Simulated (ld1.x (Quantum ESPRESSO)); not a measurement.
**How the scale of all radii shapes an RRKJ potential for Ag**

One potential is built and tested. Then the scale of all radii is changed, to learn what it costs or gains.

Method: ld1.x (Quantum ESPRESSO) 7.5, PBEsol, scalar-relativistic.

## (1) The atom and the settings

The settings as typed:

```
element                        : silver (Ag, Z = 47)
type                           : norm-conserving RRKJ (Kleinman–Bylander form)
frozen core                    : [Ar] 3d10
valence charge                 : 19
reference configuration        : 4s2 4p6 4d10 5s0 5p1
partial waves                  : 4s (bound): rc 1.35 bohr; 4p (bound): rc 1.40 bohr; 4d (bound): rc 2.05 bohr
occupied shells without a wave : 5p
local potential                : all-electron potential smoothed inside 2.00 bohr (lloc = -1)
core correction                : not asked for
```

The nodes and maxima of the atom's own shells, from an earlier all-electron run, set the scale for the radii.

All-electron outer shells of the reference configuration (PBEsol, scalar-relativistic, ld1.x):

```json
{"shell": "3p", "level (eV)": "-559.18", "outermost node (bohr)": "0.15", "outermost maximum (bohr)": "0.32"}
{"shell": "3d", "level (eV)": "-360.45", "outermost node (bohr)": "–", "outermost maximum (bohr)": "0.27"}
{"shell": "4s", "level (eV)": "-97.00", "outermost node (bohr)": "0.44", "outermost maximum (bohr)": "0.82"}
{"shell": "4p", "level (eV)": "-60.57", "outermost node (bohr)": "0.44", "outermost maximum (bohr)": "0.87"}
{"shell": "4d", "level (eV)": "-9.45", "outermost node (bohr)": "0.43", "outermost maximum (bohr)": "1.04"}
{"shell": "5s", "level (eV)": "-5.78", "outermost node (bohr)": "1.11", "outermost maximum (bohr)": "2.43"}
{"shell": "5p", "level (eV)": "-1.68", "outermost node (bohr)": "1.25", "outermost maximum (bohr)": "3.53"}
```

## (2) Generation of the first potential

The input, Ag.in:

```
 &input
   title='Ag', zed=47., rel=1, dft='PBESOL', iswitch=3,
   config='[Kr] 4d10 5s0 5p1',
   nld=3, rlderiv=2.25, eminld=-9.0, emaxld=5.0, deld=0.04
 /
 &inputp
   pseudotype=2, tm=.false., rho0=0.01, lloc=-1, rcloc=2.00,
   nlcc=.false.,
   file_pseudopw='Ag.UPF', file_wfcaegen='ae.wfc', file_wfcncgen='nc.wfc', file_beta='beta', file_chi='chi'
 /
3
4S  1  0   2.00   0.00  1.35  1.35  0.0
4P  2  1   6.00   0.00  1.40  1.40  0.0
4D  3  2  10.00   0.00  2.05  2.05  0.0
 &test
   configts(1)='4s2 4p6 4d10 5s0 5p1'
 /
```

The run is started by

```console
$ ld1.x < Ag.in > Ag.out
```

What the program wrote to Ag.out (without the banner and most projector matrices):

```text
     Program LD1 v.7.5
     --------------------------- All-electron run ----------------------------

     Ag
     scalar relativistic calculation

     atomic number is 47.00
     dft =PBESOL   lsd =0 sic =0 latt =0  beta=0.20 tr2=1.0E-14
     Exchange-correlation= PBESOL
                           (   1   4  10   8   0   0   0)
     mesh =1237 r(mesh) =  99.46963 a.u. xmin = -7.00 dx = 0.01250
     1 Ry =  13.60569312 eV, c = 137.03599908

     n l     nl                  e(Ry)          e(Ha)          e(eV)
     1 0     1S 1( 2.00)     -1860.8610      -930.4305    -25318.3035
     2 0     2S 1( 2.00)      -274.1233      -137.0616     -3729.6371
     2 1     2P 1( 6.00)      -245.9401      -122.9701     -3346.1861
     3 0     3S 1( 2.00)       -50.3542       -25.1771      -685.1035
     3 1     3P 1( 6.00)       -41.0990       -20.5495      -559.1810
     4 0     4S 1( 2.00)        -7.1296        -3.5648       -97.0028
     4 1     4P 1( 6.00)        -4.4515        -2.2257       -60.5655
     3 2     3D 1(10.00)       -26.4927       -13.2464      -360.4520
     4 2     4D 1(10.00)        -0.6949        -0.3475        -9.4548
     5 0     5S 1( 0.00)        -0.4247        -0.2123        -5.7780
     5 1     5P 1( 1.00)        -0.1234        -0.0617        -1.6788

     final scf error:  6.5E-15 reached in  29 iterations

     Etot =  -10626.721252 Ry,   -5313.360626 Ha, -144583.908254 eV

     Ekin =   11039.255571 Ry,    5519.627785 Ha,  150196.723601 eV
     Encl =  -25685.964882 Ry,  -12842.982441 Ha, -349475.355757 eV
     Eh   =    4312.906058 Ry,    2156.453029 Ha,   58680.076288 eV
     Exc  =    -292.917998 Ry,    -146.458999 Ha,   -3985.352386 eV

     normalization and overlap integrals

     s(1S/1S) =  1.000000  <r> =   0.0311  <r2> =    0.0013  r(max) =   0.0202
     s(2S/2S) =  1.000000  <r> =   0.1350  <r2> =    0.0215  r(max) =   0.1136
     s(2P/2P) =  1.000000  <r> =   0.1177  <r2> =    0.0169  r(max) =   0.0907
     s(3S/3S) =  1.000000  <r> =   0.3688  <r2> =    0.1556  r(max) =   0.3328
     s(3P/3P) =  1.000000  <r> =   0.3678  <r2> =    0.1571  r(max) =   0.3246
     s(4S/4S) =  1.000000  <r> =   0.9121  <r2> =    0.9436  r(max) =   0.8186
     s(4P/4P) =  1.000000  <r> =   1.0013  <r2> =    1.1507  r(max) =   0.8714
     s(3D/3D) =  1.000000  <r> =   0.3459  <r2> =    0.1426  r(max) =   0.2725
     s(4D/4D) =  1.000000  <r> =   1.4013  <r2> =    2.4281  r(max) =   1.0381
     s(5S/5S) =  1.000000  <r> =   3.0345  <r2> =   10.7035  r(max) =   2.4287
     s(5P/5P) =  1.000000  <r> =   4.7488  <r2> =   27.0031  r(max) =   3.5337

     ------------------------ End of All-electron run ------------------------

     --------------------- Generating NC pseudopotential ---------------------

      Generating local potential from pseudized AE potential:
      Matching radius rcloc =   2.0000

      Local pseudo, rcloc= 2.013 Estimated cut-off energy=     6.17 Ry

      Wfc   4S  rcut= 1.350  Estimated cut-off energy=       29.51 Ry
      Using 4 Bessel functions for this wfc, rho(0) = 0.010
      This function has    0 nodes for 0 < r <    1.350

      Wfc   4P  rcut= 1.384  Estimated cut-off energy=       95.02 Ry
      This function has    0 nodes for 0 < r <    1.384

      Wfc   4D  rcut= 2.064  Estimated cut-off energy=       55.49 Ry
      This function has    0 nodes for 0 < r <    2.064

     ------------------- End of pseudopotential generation -------------------

     [... the all-electron block is printed once more ...]


     Computing logarithmic derivative in   2.23921
     Message from routine run_pseudo:
     Warning: convergence not achieved
     Computing logarithmic derivative in   2.23921
     Computing the partial wave expansion
     R is outside the sphere for l=    0 j= 0.00
     R is outside the sphere for l=    1 j= 0.00
     R is outside the sphere for l=    2 j= 0.00

     ---------------------- Testing the pseudopotential ----------------------

     Ag
     scalar relativistic calculation

     atomic number is 47.00   valence charge is 19.00
     dft =PBESOL   lsd =0 sic =0 latt =0  beta=0.20 tr2=1.0E-14
     mesh =1237 r(mesh) =  99.46963 xmin = -7.00 dx = 0.01250

     n l     nl             e AE (Ry)        e PS (Ry)    De AE-PS (Ry)
     1 0     4S   1( 2.00)       -7.12957       -7.12957       -0.00000
     2 1     4P   1( 6.00)       -4.45148       -4.45148       -0.00000
     3 2     4D   1(10.00)       -0.69492       -0.69492        0.00000
     2 0     5S   1( 0.00)       -0.42467       -0.44141        0.01674  !
     3 1     5P   1( 1.00)       -0.12339       -0.11761       -0.00578  !

     eps = 1.4E-11  iter =201

     Etot =  -10626.721252 Ry,   -5313.360626 Ha, -144583.908254 eV
     Etotps =  -287.558878 Ry,    -143.779439 Ha,   -3912.437854 eV

     Ekin =     100.853267 Ry,      50.426633 Ha,    1372.178600 eV
     Encl =    -552.537778 Ry,    -276.268889 Ha,   -7517.659441 eV
     Ehrt =     247.837892 Ry,     123.918946 Ha,    3372.006296 eV
     Ecxc =     -26.908273 Ry,     -13.454137 Ha,    -366.105708 eV
     Epseu=     -56.803986 Ry,     -28.401993 Ha,    -772.857601 eV

     ---------------------- End of pseudopotential test ----------------------
```

It took 7.8 s on 1 thread, shared host. This counts the later configuration tests of the new file too.

Partial waves on a coarse radial grid (AE all-electron, PS pseudo):

| r (bohr) | 4d AE | 4d PS | 4s AE | 4s PS |
| --- | --- | --- | --- | --- |
| 0.103 | -0.2266 | 0.0032 | 0.4210 | 0.0349 |
| 0.205 | -0.4482 | 0.0247 | -0.4242 | 0.1182 |
| 0.308 | -0.3445 | 0.0785 | -0.6479 | 0.2778 |
| 0.410 | -0.0639 | 0.1698 | -0.1745 | 0.5023 |
| 0.513 | 0.2466 | 0.2968 | 0.4421 | 0.7567 |
| 0.615 | 0.5063 | 0.4457 | 0.9027 | 0.9831 |
| 0.718 | 0.6967 | 0.6017 | 1.1538 | 1.1394 |
| 0.820 | 0.8159 | 0.7430 | 1.2251 | 1.1992 |
| 0.923 | 0.8787 | 0.8555 | 1.1775 | 1.1665 |
| 1.025 | 0.8986 | 0.9265 | 1.0652 | 1.0657 |
| 1.128 | 0.8891 | 0.9537 | 0.9239 | 0.9268 |
| 1.230 | 0.8607 | 0.9408 | 0.7802 | 0.7812 |
| 1.332 | 0.8209 | 0.8974 | 0.6457 | 0.6457 |
| 1.435 | 0.7742 | 0.8346 | 0.5254 | 0.5254 |
| 1.538 | 0.7245 | 0.7645 | 0.4227 | 0.4227 |
| 1.640 | 0.6748 | 0.6967 | 0.3378 | 0.3378 |
| 1.743 | 0.6256 | 0.6348 | 0.2675 | 0.2675 |
| 1.845 | 0.5786 | 0.5812 | 0.2111 | 0.2111 |
| 1.948 | 0.5336 | 0.5339 | 0.1655 | 0.1655 |
| 2.050 | 0.4917 | 0.4917 | 0.1296 | 0.1296 |
| 2.153 | 0.4521 | 0.4521 | 0.1009 | 0.1009 |
| 2.255 | 0.4156 | 0.4156 | 0.0785 | 0.0785 |
| 2.358 | 0.3815 | 0.3815 | 0.0609 | 0.0609 |
| 2.460 | 0.3503 | 0.3503 | 0.0472 | 0.0472 |
| 2.562 | 0.3215 | 0.3215 | 0.0365 | 0.0365 |
| 2.665 | 0.2948 | 0.2948 | 0.0282 | 0.0282 |

## (3) Testing the new file in other configurations

The input, Ag.test.in:

```
 &input
   title='Ag', zed=47., rel=1, dft='PBESOL', iswitch=2,
   config='[Kr] 4d10 5s0 5p1'
 /
 &test
   file_pseudo='Ag.UPF', nconf=8,
   configts(1)='4s2 4p6 4d10 5s0 5p1',
   configts(2)='4s2 4p6 4d10 5s1 5p0',
   configts(3)='4s2 4p6 4d10 5s0 5p0',
   configts(4)='4s2 4p6 4d9 5s0 5p0',
   configts(5)='4s2 4p6 4d8 5s0 5p0',
   configts(6)='4s2 4p6 4d9 5s2 5p0',
   configts(7)='4s2 4p6 4d7 5s0 5p0',
   configts(8)='4s2 4p6 4d10 5s0.5 5p0'
 /
```

The run is started by

```console
$ ld1.x < Ag.test.in > Ag.test.out
```

Ag.test.out, the pseudopotential blocks, each with the warnings that came before it:

```text
     BEWARE! Errors in PS-KS equations
     Warning: n=1, l=0 expected 0 nodes, found 1
     Warning: n=2, l=0 expected 1 nodes, found 4
     Warning: n=2, l=1 expected 0 nodes, found 1
     ---------------------- Testing the pseudopotential ----------------------

     Ag
     scalar relativistic calculation

     atomic number is 47.00   valence charge is 19.00
     dft =PBESOL   lsd =0 sic =0 latt =0  beta=0.20 tr2=1.0E-14
     mesh =1237 r(mesh) =  99.46963 xmin = -7.00 dx = 0.01250

     n l     nl             e AE (Ry)        e PS (Ry)    De AE-PS (Ry)
     1 0     4S   1( 2.00)       -7.12957       -6.83014       -0.29943  !
     2 1     4P   1( 6.00)       -4.45148       -0.37463       -4.07685  !
     3 2     4D   1(10.00)       -0.69492       -0.01207       -0.68285  !
     2 0     5S   1( 0.00)       -0.42467       -0.42467        0.00000
     3 1     5P   1( 1.00)       -0.12339       -0.00684       -0.11655  !

     eps = 2.8E-15  iter = 35

     Etot =  -10626.721252 Ry,   -5313.360626 Ha, -144583.908255 eV
     Etotps =   -16.035532 Ry,      -8.017766 Ha,    -218.174530 eV

     Ekin =     -16.035532 Ry,      -8.017766 Ha,    -218.174530 eV
     Encl =       0.000000 Ry,       0.000000 Ha,       0.000000 eV
     Ehrt =       0.000000 Ry,       0.000000 Ha,       0.000000 eV
     Ecxc =       0.000000 Ry,       0.000000 Ha,       0.000000 eV

     ---------------------- End of pseudopotential test ----------------------

     BEWARE! Errors in PS-KS equations
     ---------------------- Testing the pseudopotential ----------------------

     Ag
     [...]
     n l     nl             e AE (Ry)        e PS (Ry)    De AE-PS (Ry)
     1 0     4S   1( 2.00)       -6.98002       -4.82178       -2.15824  !
     2 1     4P   1( 6.00)       -4.30063       -0.09885       -4.20178  !
     3 2     4D   1(10.00)       -0.54776       -0.00000       -0.54776  !
     2 0     5S   1( 1.00)       -0.32490       -0.00000       -0.32490  !
     3 1     5P   1( 0.00)       -0.04913       -0.04913        0.00000

     eps = 9.5E-15  iter =108

     Etot =  -10627.010055 Ry,   -5313.505027 Ha, -144587.837622 eV
     Etotps =   -10.236667 Ry,      -5.118333 Ha,    -139.276943 eV
     dEtot_ae =      -0.288803 Ry
     dEtot_ps =       5.798866 Ry,   Delta E=      -6.087669 Ry

     [...]
     ---------------------- End of pseudopotential test ----------------------

     BEWARE! Errors in PS-KS equations
     ---------------------- Testing the pseudopotential ----------------------

     Ag
     [...]
     n l     nl             e AE (Ry)        e PS (Ry)    De AE-PS (Ry)
     1 0     4S   1( 2.00)       -7.58383       -8.89210        1.30826  !
     2 1     4P   1( 6.00)       -4.90698       -2.03938       -2.86760  !
     3 2     4D   1(10.00)       -1.14970       -1.38173        0.23203  !
     2 0     5S   1( 0.00)       -0.82558       -0.82558        0.00000
     3 1     5P   1( 0.00)       -0.45342       -0.45342        0.00000

     eps = 8.2E-17  iter = 30

     Etot =  -10626.440783 Ry,   -5313.220392 Ha, -144580.092288 eV
     Etotps =   -43.837705 Ry,     -21.918853 Ha,    -596.442366 eV
     dEtot_ae =       0.280468 Ry
     dEtot_ps =     -27.802173 Ry,   Delta E=      28.082642 Ry

     [...]
     ---------------------- End of pseudopotential test ----------------------

     BEWARE! Errors in PS-KS equations
     ---------------------- Testing the pseudopotential ----------------------

     Ag
     [...]
     n l     nl             e AE (Ry)        e PS (Ry)    De AE-PS (Ry)
     1 0     4S   1( 2.00)       -8.63571      -11.39506        2.75935  !
     2 1     4P   1( 6.00)       -5.94656       -8.72618        2.77961  !
     3 2     4D   1( 9.00)       -2.12305       -4.59096        2.46791  !
     2 0     5S   1( 0.00)       -1.52198       -1.97858        0.45659  !
     3 1     5P   1( 0.00)       -1.04282       -1.20291        0.16008  !

     eps = 3.3E-15  iter = 59

     Etot =  -10624.815478 Ry,   -5312.407739 Ha, -144557.978886 eV
     Etotps =  -288.413686 Ry,    -144.206843 Ha,   -3924.068103 eV
     dEtot_ae =       1.905773 Ry
     dEtot_ps =    -272.378154 Ry,   Delta E=     274.283927 Ry

     [...]
     ---------------------- End of pseudopotential test ----------------------

     BEWARE! Errors in PS-KS equations
     ---------------------- Testing the pseudopotential ----------------------

     Ag
     [...]
     n l     nl             e AE (Ry)        e PS (Ry)    De AE-PS (Ry)
     1 0     4S   1( 2.00)       -9.81848      -12.57482        2.75634  !
     2 1     4P   1( 6.00)       -7.11152       -0.48362       -6.62791  !
     3 2     4D   1( 8.00)       -3.21369       -0.01925       -3.19444  !
     2 0     5S   1( 0.00)       -2.30154       -2.30154        0.00000
     3 1     5P   1( 0.00)       -1.72883       -1.72883        0.00000

     eps = 1.4E-15  iter = 46

     Etot =  -10622.156167 Ry,   -5311.078084 Ha, -144521.797113 eV
     Etotps =   -28.205318 Ry,     -14.102659 Ha,    -383.752899 eV
     dEtot_ae =       4.565085 Ry
     dEtot_ps =     -12.169786 Ry,   Delta E=      16.734870 Ry

     [...]
     ---------------------- End of pseudopotential test ----------------------

     BEWARE! Errors in PS-KS equations
     ---------------------- Testing the pseudopotential ----------------------

     Ag
     [...]
     n l     nl             e AE (Ry)        e PS (Ry)    De AE-PS (Ry)
     1 0     4S   1( 2.00)       -7.28360       -4.98570       -2.29790  !
     2 1     4P   1( 6.00)       -4.59249       -0.90114       -3.69135  !
     3 2     4D   1( 9.00)       -0.78707       -0.00002       -0.78705  !
     2 0     5S   1( 2.00)       -0.41107       -0.00000       -0.41107  !
     3 1     5P   1( 0.00)       -0.08764       -0.08764        0.00000

     eps = 7.0E-15  iter = 49

     Etot =  -10626.712334 Ry,   -5313.356167 Ha, -144583.786920 eV
     Etotps =   -15.378450 Ry,      -7.689225 Ha,    -209.234469 eV
     dEtot_ae =       0.008918 Ry
     dEtot_ps =       0.657082 Ry,   Delta E=      -0.648164 Ry

     [...]
     ---------------------- End of pseudopotential test ----------------------

     BEWARE! Errors in PS-KS equations
     ---------------------- Testing the pseudopotential ----------------------

     Ag
     [...]
     n l     nl             e AE (Ry)        e PS (Ry)    De AE-PS (Ry)
     1 0     4S   1( 2.00)      -11.10688      -14.44667        3.33978  !
     2 1     4P   1( 6.00)       -8.37743      -12.75208        4.37465  !
     3 2     4D   1( 7.00)       -4.40111       -3.29037       -1.11074  !
     2 0     5S   1( 0.00)       -3.15075       -3.15075        0.00000
     3 1     5P   1( 0.00)       -2.49306       -2.49306        0.00000

     eps = 8.6E-15  iter = 69

     Etot =  -10618.356719 Ry,   -5309.178360 Ha, -144470.102990 eV
     Etotps =  -128.438384 Ry,     -64.219192 Ha,   -1747.493239 eV
     dEtot_ae =       8.364533 Ry
     dEtot_ps =    -112.402852 Ry,   Delta E=     120.767384 Ry

     [...]
     ---------------------- End of pseudopotential test ----------------------

     BEWARE! Errors in PS-KS equations
     ---------------------- Testing the pseudopotential ----------------------

     Ag
     [...]
     n l     nl             e AE (Ry)        e PS (Ry)    De AE-PS (Ry)
     1 0     4S   1( 2.00)       -7.26883       -5.07203       -2.19681  !
     2 1     4P   1( 6.00)       -4.59070       -0.12220       -4.46849  !
     3 2     4D   1(10.00)       -0.83643       -0.00000       -0.83642  !
     2 0     5S   1( 0.50)       -0.56645       -0.00000       -0.56645  !
     3 1     5P   1( 0.00)       -0.23895       -0.23895        0.00000

     eps = 5.6E-15  iter = 51

     Etot =  -10626.788108 Ry,   -5313.394054 Ha, -144584.817875 eV
     Etotps =   -10.877313 Ry,      -5.438656 Ha,    -147.993382 eV
     dEtot_ae =      -0.066856 Ry
     dEtot_ps =       5.158219 Ry,   Delta E=      -5.225075 Ry

     [...]
     ---------------------- End of pseudopotential test ----------------------
```

7 tests gave no usable energy difference (4s2 4p6 4d10 5s1 5p0; 4s2 4p6 4d10 5s0 5p0; 4s2 4p6 4d9 5s0 5p0; 4s2 4p6 4d8 5s0 5p0; others).

## (4) Does it scatter like the atom?

Taken from the files of the generation run. The phase is arctan(r·u′/u) with u = r·R, unwrapped, with energies in Ry. A pole is an energy at which the radial function vanishes at the test radius. The pseudo phase is shifted by a multiple of π to meet the all-electron one at the reference energy. Levels narrower than the energy grid can be missing from the poles. The last column is the largest difference on the grid between −1 and +1 Ry.

| channel | radius (bohr) | reference (Ry) | poles AE | poles PS | window around the reference with phases within 0.05 rad (Ry) | largest difference near zero (rad) |
| --- | --- | --- | --- | --- | --- | --- |
| s | 2.24 | -7.13 | -7.09, 3.48 | -7.09, 2.51 | below -0.7 | 0.151 |
| p | 2.24 | -4.45 | -4.36 | -4.36 | below 0.0 | 0.175 |
| d | 2.24 | -0.69 | -0.22 | -0.21 | below 1.8 | 0.015 |

Phases (rad) along the scan:

```
E (Ry)    p AE    p PS    d AE    d PS
 -9.00   1.412   1.412   1.421   1.422
 -8.52   1.407   1.407   1.417   1.417
 -8.04   1.401   1.401   1.413   1.413
 -7.56   1.393   1.394   1.407   1.408
 -7.08   1.385   1.386   1.402   1.402
 -6.60   1.375   1.376   1.396   1.396
 -6.12   1.363   1.363   1.389   1.389
 -5.64   1.344   1.345   1.381   1.381
 -5.16   1.308   1.308   1.371   1.372
 -4.68   1.098   1.099   1.360   1.361
 -4.20  -1.677  -1.676   1.347   1.348
 -3.72  -1.760  -1.759   1.331   1.332
 -3.24  -1.795  -1.794   1.310   1.312
 -2.76  -1.824  -1.822   1.281   1.283
 -2.28  -1.856  -1.853   1.237   1.240
 -1.80  -1.894  -1.889   1.156   1.160
 -1.32  -1.945  -1.937   0.929   0.936
 -0.84  -2.017  -2.004  -0.544  -0.541
 -0.36  -2.130  -2.105  -1.499  -1.496
  0.12  -2.331  -2.277  -1.677  -1.671
  0.60  -2.730  -2.606  -1.768  -1.757
  1.08  -3.410  -3.205  -1.846  -1.826
  1.56  -3.985  -3.834  -1.934  -1.899
  2.04  -4.280  -4.193  -2.060  -1.992
  2.52  -4.436  -4.380  -2.278  -2.134
  3.00  -4.529  -4.489  -2.721  -2.379
  3.48  -4.592  -4.560  -3.465  -2.845
  3.96  -4.638  -4.610  -4.024  -3.512
  4.44  -4.673  -4.649  -4.295  -3.997
  4.92  -4.703  -4.680  -4.436  -4.251
```

## (5) Plane-wave convergence, by spherical Bessel functions

This step uses the generator's waves and projectors in a separate script. Basis: spherical Bessel functions vanishing at 20 bohr, q² up to the cutoff; potential fixed at the reference.

All-electron valence levels (Ry): 4s -7.1296, 5s -0.4247, 4p -4.4515, 5p -0.1234, 4d -0.6949. The lowest levels of each channel (Ry) by cutoff; the last column sums, over occupied levels, occupation times the distance from the level at 400 Ry. A positive value at high cutoff is not a bound level.

| cutoff (Ry) | s #1 | s #2 | p #1 | p #2 | d #1 | f #1 | Σ f·Δε (mRy) |
| --- | --- | --- | --- | --- | --- | --- | --- |
| 8 | -6.2043 | -0.3689 | -2.4238 | -0.0662 | 0.0175 | 0.0849 | 21194.9 |
| 12 | -6.3676 | -0.4207 | -3.3920 | -0.0888 | -0.0235 | 0.0849 | 14626.2 |
| 18 | -6.3869 | -0.4380 | -4.1517 | -0.1089 | -0.3302 | 0.0849 | 6942.4 |
| 30 | -6.6378 | -0.4391 | -4.4339 | -0.1173 | -0.6612 | 0.0849 | 1429.1 |
| 40 | -6.9300 | -0.4404 | -4.4374 | -0.1175 | -0.6946 | 0.0849 | 489.3 |
| 50 | -7.0705 | -0.4414 | -4.4427 | -0.1176 | -0.6950 | 0.0849 | 173.3 |
| 60 | -7.1142 | -0.4417 | -4.4481 | -0.1176 | -0.6951 | 0.0849 | 52.2 |
| 80 | -7.1292 | -0.4418 | -4.4513 | -0.1177 | -0.6951 | 0.0849 | 2.5 |
| 90 | -7.1296 | -0.4418 | -4.4513 | -0.1177 | -0.6951 | 0.0849 | 1.5 |
| 110 | -7.1296 | -0.4418 | -4.4515 | -0.1177 | -0.6951 | 0.0849 | 0.7 |
| 140 | -7.1296 | -0.4418 | -4.4515 | -0.1177 | -0.6951 | 0.0849 | 0.3 |
| 400 | -7.1296 | -0.4418 | -4.4516 | -0.1177 | -0.6951 | 0.0849 | 0.0 |

The sum stays within 10 mRy from 80 Ry and within 1 mRy from 110 Ry. The sum leaves out empty levels, which can need more. Ghost test: no level below the all-electron spectrum of its channel (s, p, d, f tested).

[end of part 1 of 2]
